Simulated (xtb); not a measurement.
# C2H5ClGaN (SMILES C#[C][GaH-]([NH3+])[Cl]): GFN1-xTB

Wanted: an optimisation with harmonic vibrations of C2H5ClGaN. 

Program for the calculation: xtb 6.7.1.

16 further runs of the same task are left out: 16 set aside as unsound or not needed.

**1. The system as given**

C2H5ClGaN: 10 atoms, total charge 0, spin state singlet. SMILES: `C#[C][GaH-]([NH3+])[Cl]`. Geometry: a GFN2-xTB relaxation, a rough one for these elements and not checked as a minimum. The run starts from this shape.

Bond lengths: C1–C2 1.208 Å, C2–Ga3 1.961 Å, Ga3–N4 2.204 Å, Ga3–Cl5 2.084 Å, C1–H6 1.056 Å, Ga3–H7 1.547 Å, N4–H8 1.019 Å, N4–H9 1.020 Å, N4–H10 1.018 Å. Some angles: C1–C2–Ga3 174.6°, C2–Ga3–N4 97.5°, C2–Ga3–Cl5 117.1°, N4–Ga3–Cl5 100.4°, C2–C1–H6 178.3°, C2–Ga3–H7 116.8°, N4–Ga3–H7 99.3°, Cl5–Ga3–H7 118.8°, Ga3–N4–H8 112.3°, Ga3–N4–H9 107.7°.

**2. An optimisation with harmonic vibrations at GFN1-xTB**

File .CHRG:

```
0
```

File .UHF:

```
0
```

File mol.xyz:

```xyz
10

C     -1.99112000     1.68093000     0.71218000
C     -0.97594000     1.21722000     0.24971000
Ga     0.64920000     0.58129000    -0.64381000
N      0.68447000    -1.44259000     0.22765000
Cl     0.49735000     0.11512000    -2.66978000
H     -2.87387000     2.06915000     1.14152000
H      1.99712000     1.11196000    -0.10128000
H      1.47447000    -1.99371000    -0.10587000
H     -0.17255000    -1.91774000    -0.05578000
H      0.71089000    -1.42163000     1.24546000
```

Run with:

```bash
$ xtb mol.xyz --gfn 1 --ohess vtight -P 1 | tee run.log
```

What it wrote:

```text
* xtb version 6.7.1
   ID    Z sym.   atoms
    1    6 C      1, 2
    2   31 Ga     3
    3    7 N      4
    4   17 Cl     5
    5    1 H      6-10

           -------------------------------------------------
          |                Calculation Setup                |
           -------------------------------------------------

          program call               : xtb mol.xyz --gfn 1 --ohess vtight -P 1
          coordinate file            : mol.xyz
          omp threads                :                     1

           -------------------------------------------------
          |                 G F N 1 - x T B                 |
           -------------------------------------------------

      * Hamiltonian:
        H0-scaling (s, p, d)           1.850000    2.250000    2.000000
        zeta-weighting                 0.000000
      * Dispersion:
        s8                             2.400000
        a1                             0.630000
        a2                             5.000000
        s9                             0.000000
      * Repulsion:
        kExp                           1.500000
        rExp                           1.000000
      * Coulomb:
        alpha                          2.000000
        third order                    atomic
        anisotropic                    false
      * Halogen bond correction:
        rad-scale                      1.300000
        damping                        0.440000

          ...................................................
          :                      SETUP                      :
          :.................................................:
          :  # basis functions                  42          :
          :  # atomic orbitals                  40          :
          :  # shells                           22          :
          :  # electrons                        28          :
          :  # halogen bonds                     1          :
          :  max. iterations                   250          :
          :  Hamiltonian                  GFN1-xTB          :
          :  restarted?                      false          :
          :  GBSA solvation                  false          :
          :  PC potential                    false          :
          :  electronic temp.          300.0000000     K    :
          :  accuracy                    1.0000000          :
          :  -> integral cutoff          0.2500000E+02      :
          :  -> integral neglect         0.1000000E-07      :
          :  -> SCF convergence          0.1000000E-05 Eh   :
          :  -> wf. convergence          0.2000000E-04 e    :
          :  Broyden damping             0.4000000          :
          :  net charge                          0          :
          :  unpaired electrons                  0          :
          ...................................................

 iter      E             dE          RMSdq      gap      omega  full diag
   1    -15.8903861 -0.158904E+02  0.714E+00    6.30       0.0  T
   2    -15.9281862 -0.378001E-01  0.422E+00    6.51       1.0  T
   3    -15.9292208 -0.103466E-02  0.774E-01    6.28       1.0  T
[... 6 lines of this table left out ...]
  10    -15.9295574 -0.157137E-10  0.125E-05    6.37    2521.0  T

   *** convergence criteria satisfied after 10 iterations ***

         #    Occupation            Energy/Eh            Energy/eV
      -------------------------------------------------------------
         1        2.0000           -0.8900760             -24.2202
       ...           ...                  ...                  ...
         8        2.0000           -0.4938814             -13.4392
         9        2.0000           -0.4725652             -12.8592
        10        2.0000           -0.4647431             -12.6463
[... 8 lines of this table left out ...]
        19                         -0.1262153              -3.4345
       ...                                ...                  ...
        40                          1.3019176              35.4270
      -------------------------------------------------------------
                  HL-Gap            0.2340683 Eh            6.3693 eV
             Fermi-level           -0.3134839 Eh           -8.5303 eV

 SCC (total)                   0 d,  0 h,  0 min,  0.007 sec
 SCC setup                      ...        0 min,  0.000 sec (  0.966%)
 Dispersion                     ...        0 min,  0.000 sec (  0.450%)
 classical contributions        ...        0 min,  0.000 sec (  0.223%)
 integral evaluation            ...        0 min,  0.002 sec ( 24.993%)
 iterations                     ...        0 min,  0.002 sec ( 27.266%)
 molecular gradient             ...        0 min,  0.003 sec ( 44.715%)
 printout                       ...        0 min,  0.000 sec (  1.320%)

[... 3 lines left out ...]
         :: total energy             -15.728899690059 Eh    ::
[... 38 lines left out ...]
          :   energy convergence         0.1000000E-06 Eh   :
          :   grad. convergence          0.2000000E-03 Eh/α :
[... 26 lines left out ...]
 * total energy  :   -15.7288997 Eh     change       -0.3907985E-12 Eh
[... 16 lines left out ...]
 * total energy  :   -15.7317187 Eh     change       -0.2819032E-02 Eh
[... 18 lines left out ...]
 * total energy  :   -15.7318814 Eh     change       -0.1627146E-03 Eh
[... 17 lines left out ...]
 * total energy  :   -15.7319577 Eh     change       -0.7625884E-04 Eh
[... 17 lines left out ...]
 * total energy  :   -15.7319848 Eh     change       -0.2715218E-04 Eh
[... 17 lines left out ...]
 * total energy  :   -15.7319969 Eh     change       -0.1202881E-04 Eh
[... 16 lines left out ...]
 * total energy  :   -15.7320024 Eh     change       -0.5483132E-05 Eh
[... 16 lines left out ...]
 * total energy  :   -15.7320061 Eh     change       -0.3738429E-05 Eh
[... 16 lines left out ...]
 * total energy  :   -15.7320085 Eh     change       -0.2377515E-05 Eh
[... 16 lines left out ...]
 * total energy  :   -15.7320094 Eh     change       -0.9067945E-06 Eh
[... 16 lines left out ...]
 * total energy  :   -15.7320098 Eh     change       -0.3715406E-06 Eh
[... 14 lines left out ...]
 * total energy  :   -15.7320100 Eh     change       -0.2015016E-06 Eh
[... 14 lines left out ...]
 * total energy  :   -15.7320101 Eh     change       -0.1060460E-06 Eh
[... 14 lines left out ...]
 * total energy  :   -15.7320101 Eh     change       -0.6302875E-07 Eh
[... 4 lines left out ...]
   *** GEOMETRY OPTIMIZATION CONVERGED AFTER 14 ITERATIONS ***
[... 2 lines left out ...]
 total energy gain   :        -0.0031104 Eh       -1.9518 kcal/mol
[... 15 lines left out ...]
 final structure:
[... 36 lines left out ...]
          |                Final Singlepoint                |
[... 19 lines left out ...]
          :  -> SCF convergence          0.1000000E-05 Eh   :
          :  -> wf. convergence          0.2000000E-04 e    :
[... 10 lines left out ...]
   *** convergence criteria satisfied after 3 iterations ***
[... 28 lines left out ...]
         :: total energy             -15.732010124487 Eh    ::
[... 79 lines left out ...]
 dipole moment from electron density (au)
[... 7 lines left out ...]
      molecular mass/u    :      148.2438824
   center of mass at/Å    :        0.2667910       0.3867639      -0.7912701
  moments of inertia/u·Å² :        0.1572116E+03   0.2867838E+03   0.3636164E+03
rotational constants/cm⁻¹ :        0.1072289E+00   0.5878167E-01   0.4636103E-01

 * 6 selected distances

     #   Z          #   Z                                           value/Å
     1   6 C        2   6 C                                       1.2102040
Molecule has no symmetry elements
It seems to be the C1 point group
     3  31 Ga       5  17 Cl                                      2.1771217 (max)
     3  31 Ga       7   1 H                                       1.5301434
     4   7 N        8   1 H                                       1.0088411
     4   7 N        9   1 H                                       1.0091123
     4   7 N       10   1 H                                       1.0085941 (min)

 * 4 distinct bonds (by element types)

   Z      Z             #   av. dist./Å        max./Å        min./Å
   6 C    6 C           1     1.2102040     1.2102040     1.2102040
   1 H    7 N           3     1.0088491     1.0091123     1.0085941
   1 H   31 Ga          1     1.5301434     1.5301434     1.5301434
  17 Cl  31 Ga          1     2.1771217     2.1771217     2.1771217

           -------------------------------------------------
          |               Frequency Printout                |
           -------------------------------------------------
 projected vibrational frequencies (cm⁻¹)
eigval :       -0.00    -0.00     0.00     0.00     0.00     0.00
eigval :       32.96    78.84    93.94   116.66   239.39   257.99
eigval :      271.75   363.55   425.98   443.90   476.14   571.57
eigval :      604.30   688.73   692.31  1219.64  1570.04  1572.52
eigval :     2013.95  2168.01  3294.60  3454.89  3539.24  3545.58
 reduced masses (amu)
   1: 20.30   2: 30.29   3: 42.91   4: 41.80   5: 35.17   6: 28.41   7:  1.28   8: 21.32
   9: 26.39  10: 26.83  11: 13.74  12: 15.47  13: 22.85  14: 43.18  15:  5.08  16:  4.74
  17: 26.54  18:  2.54  19:  2.24  20:  3.13  21:  3.18  22:  3.05  23:  1.75  24:  1.75
  25:  1.86  26: 10.99  27:  2.53  28:  1.29  29:  2.05  30:  2.05
 IR intensities (km·mol⁻¹)
   1:  0.43   2:  7.05   3:  1.51   4:  0.33   5:  4.06   6:  5.40   7:  0.02   8:  8.58
   9:  1.20  10: 10.03  11: 23.22  12: 33.43  13: 52.19  14: 80.80  15:122.42  16: 60.37
  17:174.27  18:199.41  19:261.34  20: 37.05  21: 27.81  22:405.01  23: 61.24  24: 62.90
  25:456.69  26: 17.21  27:  3.42  28: 19.90  29:  1.75  30:  1.27
 Raman intensities (Ä⁴*amu⁻¹)
   1:  0.00   2:  0.00   3:  0.00   4:  0.00   5:  0.00   6:  0.00   7:  0.00   8:  0.00
   9:  0.00  10:  0.00  11:  0.00  12:  0.00  13:  0.00  14:  0.00  15:  0.00  16:  0.00
  17:  0.00  18:  0.00  19:  0.00  20:  0.00  21:  0.00  22:  0.00  23:  0.00  24:  0.00
  25:  0.00  26:  0.00  27:  0.00  28:  0.00  29:  0.00  30:  0.00
 output can be read by thermo (or use thermo option).
 writing <g98.out> molden fake output.
 recommended (thermochemical) frequency scaling factor: 1.0
           -------------------------------------------------
          |             Thermodynamic Functions             |
           -------------------------------------------------

c1  symmetry found (for desy threshold:  0.10E+00) used in thermo

          ...................................................
          :                      SETUP                      :
          :.................................................:
          :  # frequencies                          24      :
          :  # imaginary freq.                       0      :
          :  linear?                             false      :
          :  only rotor calc.                    false      :
          :  symmetry                               c1      :
          :  rotational number                       1      :
          :  scaling factor                  1.0000000      :
          :  rotor cutoff                   50.0000000 cm⁻¹ :
          :  imag. cutoff                  -20.0000000 cm⁻¹ :
          :.................................................:

    mode    ω/cm⁻¹     T·S(HO)/kcal·mol⁻¹    T·S(FR)/kcal·mol⁻¹   T·S(vib)
   ------------------------------------------------------------------------
       1     32.96    -1.68237 ( 15.89%)    -1.17943 ( 84.11%)    -1.25933
       2     78.84    -1.16861 ( 86.08%)    -0.92141 ( 13.92%)    -1.13419
       3     93.94    -1.06630 ( 92.57%)    -0.86954 (  7.43%)    -1.05168
       4    116.66    -0.94066 ( 96.74%)    -0.80541 (  3.26%)    -0.93624
       5    239.39    -0.53887 ( 99.81%)    -0.59253 (  0.19%)    -0.53897
       6    257.99    -0.49951 ( 99.86%)    -0.57038 (  0.14%)    -0.49961
       7    271.75    -0.47258 ( 99.89%)    -0.55498 (  0.11%)    -0.47267
   ------------------------------------------------------------------------

   temp. (K)  partition function   enthalpy   heat capacity  entropy
                                   cal/mol     cal/K/mol   cal/K/mol   J/K/mol
 298.15  VIB   818.                 3930.567     21.793     24.915
         ROT  0.309E+06              888.752      2.981     28.104
         INT  0.253E+09             4819.320     24.774     53.019
         TR   0.175E+28             1481.254      4.968     40.873
         TOT                        6300.5737    29.7421    93.8921   392.8446

       T/K    H(0)-H(T)+PV         H(T)/Eh          T*S/Eh         G(T)/Eh
   ------------------------------------------------------------------------
    298.15    0.100406E-01    0.732289E-01    0.446112E-01    0.286178E-01
   ------------------------------------------------------------------------

         :::::::::::::::::::::::::::::::::::::::::::::::::::::
         ::                  THERMODYNAMIC                  ::
         :::::::::::::::::::::::::::::::::::::::::::::::::::::
         :: total free energy         -15.703392344214 Eh   ::
         ::.................................................::
         :: total energy              -15.732010124487 Eh   ::
         :: zero point energy           0.063188346179 Eh   ::
         :: G(RRHO) w/o ZPVE           -0.034570565906 Eh   ::
         :: G(RRHO) contrib.            0.028617780273 Eh   ::
         :::::::::::::::::::::::::::::::::::::::::::::::::::::

optimized geometry written to: xtbopt.xyz

           -------------------------------------------------
          | TOTAL ENERGY              -15.732010124487 Eh   |
          | TOTAL ENTHALPY            -15.658781175068 Eh   |
          | TOTAL FREE ENERGY         -15.703392344214 Eh   |
          | GRADIENT NORM               0.000047582270 Eh/α |
          | HOMO-LUMO GAP               6.444820285780 eV   |
           -------------------------------------------------

------------------------------------------------------------------------
------------------------------------------------------------------------
 total:
 * wall-time:     0 d,  0 h,  0 min,  0.460 sec
 *  cpu-time:     0 d,  0 h,  0 min,  0.460 sec
 * ratio c/w:     1.000 speedup
 SCF:
 * wall-time:     0 d,  0 h,  0 min,  0.007 sec
 *  cpu-time:     0 d,  0 h,  0 min,  0.007 sec
 * ratio c/w:     1.000 speedup
 ANC optimizer:
 * wall-time:     0 d,  0 h,  0 min,  0.090 sec
 *  cpu-time:     0 d,  0 h,  0 min,  0.090 sec
 * ratio c/w:     1.000 speedup
 analytical hessian:
 * wall-time:     0 d,  0 h,  0 min,  0.358 sec
 *  cpu-time:     0 d,  0 h,  0 min,  0.358 sec
 * ratio c/w:     0.999 speedup
```

Standard error:

```text
normal termination of xtb
```

It also wrote xtbopt.xyz:

```text
10
 energy: -15.732010124487 gnorm: 0.000047584117 xtb: 6.7.1
C           -2.00855702166904        1.68150077633326        0.71199076140848
C           -0.99348581350277        1.24509772569847        0.21825369573130
Ga           0.68675094107670        0.59088565215718       -0.56007429320611
N            0.67812162595953       -1.43448059993218        0.22269636959626
Cl           0.48123256674737        0.09227191190260       -2.66934061452915
H           -2.90443679354210        2.06094310902661        1.14207609660726
H            2.04846904617214        1.11862973824598       -0.10340322639371
H            1.46763926176839       -1.96440128498962       -0.11435865192861
H           -0.15387993951679       -1.91975721122293       -0.07828097998066
H            0.69816612650644       -1.47068981732412        1.23044084262512
```

Run time: 0.48 s. Hardware: 1 thread of Intel Xeon 6975P-C (Granite Rapids), shared host.

**3. Results**

At GFN1-xTB:

| quantity | value |
| --- | --- |
| total energy at the end | -15.73201 Eh |
| dipole moment | 7.01 D |
| HOMO energy | -11.86 eV |
| LUMO energy | -5.42 eV |
| HOMO–LUMO gap | 6.44 eV |
| dispersion energy | -9.31 kJ/mol |
| lowest harmonic wavenumber | 33 cm⁻¹ |
| highest harmonic wavenumber | 3546 cm⁻¹ |
| zero-point energy | 165.9 kJ/mol |

At the final geometry: Bond lengths: C1–C2 1.210 Å, C2–Ga3 1.964 Å, Ga3–N4 2.171 Å, Ga3–Cl5 2.177 Å, C1–H6 1.064 Å, Ga3–H7 1.530 Å, N4–H8 1.009 Å, N4–H9 1.009 Å, N4–H10 1.009 Å. Some angles: C1–C2–Ga3 178.0°, C2–Ga3–N4 99.5°, C2–Ga3–Cl5 112.3°, N4–Ga3–Cl5 97.8°, C2–C1–H6 179.6°, C2–Ga3–H7 121.9°, N4–Ga3–H7 102.6°, Cl5–Ga3–H7 116.9°, Ga3–N4–H8 111.5°, Ga3–N4–H9 110.1°. All 24 modes are real, so the shape is a minimum at this level.
